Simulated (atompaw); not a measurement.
# Pseudopotential generation for boron: PAW (atompaw), PBE

Aim: build the potential from the settings below, then test how well it stands in for the atom: scattering, ghost states and the plane-wave cutoff that it needs.

The numbers are computed with atompaw 4.2.0.5 (PBE, scalar-relativistic, spin-unpolarised reference atom).

## Step 1: The design

Typed settings, in words:

```
element                 : boron (B, Z = 5)
type                    : PAW
frozen core             : none
valence charge          : 5
reference configuration : 1s2 2s2 2p1
partial waves           : 1s (bound): rc 0.40 bohr; 2s (bound): rc 2.65 bohr; 2p (bound): rc 2.65 bohr; 2p channel at 3.15 Ry: rc 2.65 bohr
local potential         : troulliermartins scheme with l = 2 at 1 Ry, radius 1.75 bohr
core correction         : not asked for
augmentation charge     : besselshape compensation charge, radius 2.55 bohr; PAW radius 2.65 bohr; waves and projectors: custom polynom vanderbiltortho
```

An earlier all-electron run gives the scale for the radii.

All-electron outer shells of the reference configuration (PBE, scalar-relativistic, ld1.x):

```
shell  level (eV)  outermost node (bohr)  outermost maximum (bohr)
   1s     -180.59                      –                      0.21
   2s       -9.44                   0.46                      1.52
   2p       -3.61                      –                      1.57
```

## Step 2: The generation run

B.input

```
B 5
GGA-PBE scalarrelativistic loggrid 1500 logderivrange -15 5 501
2 2 0 0 0 0
2 1 1
0 0 0
v
v
v
1
2.65 2.55 1.75 2.10
n
y
3.15
n
custom polynom vanderbiltortho besselshape
2 1 troulliermartins
0.40
2.65
2.65
2.65
PWSCFOUT
UPFDX 0.0125d0 UPFXMIN -7.d0 UPFZMESH 5.d0
END
```

Command:

```bash
$ atompaw < B.input > B.log
```

Output in the file B (summary file):

```text
 Completed calculations for B (AE)

 Exchange-correlation type: GGA, Perdew-Burke-Ernzerhof

 Radial integration grid is logarithmic 
 r0 =   1.4561695E-03 h =   7.2808477E-03   n =      1500 rmax =   8.0000000E+01

 Scalar relativistic calculation

 AEatom converged in  22 iterations
   nz     =   5.00
   delta  =       1.504123320293E-17

 All Electron Orbital energies:         
  n  l      occupancy      energy
  1  0      2.0000000E+00 -1.3273129E+01
  2  0      2.0000000E+00 -6.9405349E-01
  2  1      1.0000000E+00 -2.6509610E-01

 Total energy
   Total                    :      -49.20639447742537

 ---
 Completed calculations for B (SC)

 Exchange-correlation type: GGA, Perdew-Burke-Ernzerhof

 Radial integration grid is logarithmic 
 r0 =   1.4561695E-03 h =   7.2808477E-03   n =      1500 rmax =   8.0000000E+01

 Scalar relativistic calculation

 SCatom converged in   1 iterations
   nz     =   5.00
   delta  =       2.723134621951E-17

 Valence Electron Orbital energies:         
  n  l      occupancy      energy
   1  0      2.0000000E+00 -1.3273129E+01
   2  0      2.0000000E+00 -6.9405349E-01
   2  1      1.0000000E+00 -2.6509610E-01

 Total energy
   Total                    :      -49.20639447679451
   Valence                  :      -49.20639447679464

 PAW parameters: 
       lmax =            1
         rc =    2.6486722658686297     
        irc =         1032
   rc_shape =    2.5539313071266898     
    rc_vloc =    1.7613036018325827     
    rc_core =    2.1132202883104014     
   Vloc: Norm-conserving Troullier-Martins with l= 2;e=   1.0000E+00
   Projector type: polynomial pseudization + Vanderbilt ortho.
   Bessel compensation charge shape zeroed at   2.5539E+00

 Number of basis functions     4
 No.   n  nodes  l      Energy         Cp coeff         Occ
  1    1    0    0   -0.1327313E+02 -0.5715993E-01  0.2000000E+01
  2    2    1    0   -0.6940535E+00  0.1580669E+01  0.2000000E+01
  3    2    0    1   -0.2650961E+00  0.5797647E+01  0.1000000E+01
  4  999    1    1    0.3150000E+01 -0.4496967E+00  0.0000000E+00

 Eigenvalues of overlap operator (in the basis of projectors):
    1        6.23595542E-01
    2        1.19853843E+00
    3        2.22291603E+01
    4        2.36454973E+02

 Orbital leakage outside PAW augmentation regions
   orb  is_core?  %out_of_sphere
   1 0    F           0.00
   2 0    F          18.68
   2 1    F          31.58

 Summary of PAW energies
   Total valence energy     :    -49.20639571806527
   Smooth energy            :     15.37124574806062
   One center               :    -64.57764146612588
   Smooth kinetic           :     31.26927566811342
   Vloc energy              :    -13.23382585870321
   Smooth exch-corr         :     -6.28770107827357
   One-center xc            :     -1.31064842098607
```

Wall time 0.45 s (1 thread of AMD EPYC 9R45, shared host).

All-electron and pseudo partial waves u(r) = r·R(r), from the program's wave files:

| r (bohr) | 1s AE | 1s PS |
| --- | --- | --- |
| 0.102 | 1.2820 | 0.9698 |
| 0.204 | 1.5662 | 1.4675 |
| 0.306 | 1.4546 | 1.4498 |
| 0.408 | 1.2138 | 1.2138 |
| 0.510 | 0.9578 | 0.9578 |
| 0.612 | 0.7307 | 0.7307 |
| 0.713 | 0.5464 | 0.5464 |
| 0.815 | 0.4011 | 0.4011 |
| 0.917 | 0.2916 | 0.2916 |
| 1.019 | 0.2104 | 0.2104 |
| 1.121 | 0.1509 | 0.1509 |
| 1.223 | 0.1076 | 0.1076 |
| 1.325 | 0.0765 | 0.0765 |
| 1.427 | 0.0541 | 0.0541 |
| 1.529 | 0.0382 | 0.0382 |
| 1.631 | 0.0269 | 0.0269 |
| 1.733 | 0.0189 | 0.0189 |
| 1.835 | 0.0132 | 0.0132 |
| 1.937 | 0.0093 | 0.0093 |
| 2.038 | 0.0065 | 0.0065 |
| 2.140 | 0.0045 | 0.0045 |
| 2.242 | 0.0032 | 0.0032 |
| 2.344 | 0.0022 | 0.0022 |
| 2.446 | 0.0015 | 0.0015 |
| 2.548 | 0.0011 | 0.0011 |
| 2.650 | 0.0007 | 0.0007 |

## Step 3: Does it scatter like the atom?

Taken from the files of the generation run. The phase is arctan(r·u′/u) with u = r·R, unwrapped, with energies in Ry. A pole is an energy at which the radial function vanishes at the test radius. The pseudo phase is shifted by a multiple of π to meet the all-electron one at the reference energy. Levels narrower than the energy grid can be missing from the poles. The last column is the largest difference on the grid between −1 and +1 Ry.

| channel | radius (bohr) | reference (Ry) | poles AE | poles PS | window around the reference with phases within 0.05 rad (Ry) | largest difference near zero (rad) |
| --- | --- | --- | --- | --- | --- | --- |
| s | 2.65 | -0.69 | -0.14 | -0.14, 5.00 | below 1.6 | 0.007 |
| p | 2.65 | -0.27 | 0.31, 4.83 | 0.32, 4.85 | the whole range | 0.001 |

Phases (rad) along the scan:

| E (Ry) | s AE | s PS | p AE | p PS |
| --- | --- | --- | --- | --- |
| -15.00 | 1.471 | 1.471 | 1.472 | 1.472 |
| -14.04 | 1.468 | 1.468 | 1.469 | 1.469 |
| -13.08 | 1.464 | 1.464 | 1.465 | 1.465 |
| -12.12 | 1.460 | 1.460 | 1.461 | 1.461 |
| -11.16 | 1.455 | 1.455 | 1.456 | 1.456 |
| -10.20 | 1.449 | 1.449 | 1.451 | 1.451 |
| -9.24 | 1.442 | 1.442 | 1.445 | 1.445 |
| -8.28 | 1.435 | 1.435 | 1.437 | 1.437 |
| -7.32 | 1.425 | 1.425 | 1.429 | 1.429 |
| -6.36 | 1.413 | 1.413 | 1.418 | 1.418 |
| -5.40 | 1.398 | 1.398 | 1.404 | 1.404 |
| -4.44 | 1.376 | 1.376 | 1.385 | 1.385 |
| -3.48 | 1.343 | 1.343 | 1.359 | 1.359 |
| -2.52 | 1.283 | 1.283 | 1.315 | 1.315 |
| -1.56 | 1.099 | 1.098 | 1.219 | 1.219 |
| -0.60 | -1.187 | -1.188 | 0.642 | 0.643 |
| 0.36 | -1.715 | -1.718 | -1.592 | -1.592 |
| 1.32 | -1.977 | -1.998 | -1.926 | -1.925 |
| 2.28 | -3.219 | -3.457 | -3.313 | -3.310 |
| 3.24 | -4.406 | -4.460 | -4.464 | -4.464 |
| 4.20 | -4.610 | -4.639 | -4.650 | -4.649 |

## Step 4: Cutoff and ghost test in a Bessel basis

A separate test, outside the generator: the pseudo-atom's Hamiltonian at the reference potential is diagonalised in spherical Bessel functions j_l(qr) that vanish at 20 bohr, with q² up to the cutoff.

All-electron valence levels (Ry): 1s -13.2731, 2s -0.6941, 2p -0.2651. The lowest levels of each channel (Ry) by cutoff; the last column sums, over occupied levels, occupation times the distance from the level at 400 Ry. A positive value at high cutoff is not a bound level.

| cutoff (Ry) | s #1 | s #2 | p #1 | d #1 | f #1 | Σ f·Δε (mRy) |
| --- | --- | --- | --- | --- | --- | --- |
| 8 | -0.6940 | -0.0125 | -0.2628 | 0.0661 | 0.1129 | 25158.6 |
| 15 | -0.6940 | -0.0126 | -0.2650 | 0.0661 | 0.1129 | 25156.3 |
| 25 | -2.0233 | -0.6940 | -0.2651 | 0.0661 | 0.1129 | 22497.8 |
| 40 | -7.0810 | -0.6940 | -0.2651 | 0.0661 | 0.1129 | 12382.4 |
| 55 | -9.4761 | -0.6940 | -0.2651 | 0.0661 | 0.1129 | 7592.2 |
| 90 | -11.8430 | -0.6940 | -0.2651 | 0.0661 | 0.1129 | 2858.4 |
| 120 | -12.6032 | -0.6940 | -0.2651 | 0.0661 | 0.1129 | 1338.0 |
| 180 | -13.1376 | -0.6940 | -0.2651 | 0.0661 | 0.1129 | 269.2 |
| 260 | -13.2591 | -0.6940 | -0.2651 | 0.0661 | 0.1129 | 26.1 |
| 300 | -13.2694 | -0.6940 | -0.2651 | 0.0661 | 0.1129 | 5.5 |
| 400 | -13.2722 | -0.6940 | -0.2651 | 0.0661 | 0.1129 | 0.0 |

The sum stays within 10 mRy from 300 Ry and within 1 mRy only somewhere over 300 Ry. The sum leaves out empty levels, which can need more. Ghost test: no level below the all-electron spectrum of its channel (s, p, d, f tested).

## Step 5: Summary of results

| quantity | value |
| --- | --- |
| cutoffs for 10 and 1 mRy, occupied levels | 300 Ry and over 300 Ry |
| bound ghosts | none found |
| largest phase difference near zero energy, channels read | 0.007 rad |
| lowest eigenvalue of the overlap (Bessel basis) | 0.559 (s) |
| share of valence orbitals outside the PAW sphere | 1s 0 %, 2s 19 %, 2p 32 % |
| UPF file | written |

It counts as very hard, with 300 Ry needed at the looser tolerance. The tighter tolerance needs over 300 Ry, and converged work needs a cutoff nearer that. The slowest occupied level is 1s: taken alone it needs over 300 Ry to come within 1 mRy, against 10 Ry for 2p. No bound ghost shows below the valence levels. Near zero energy the phases of the channels with partial waves agree within 0.007 rad. All of this concerns the isolated atom, not yet a solid.
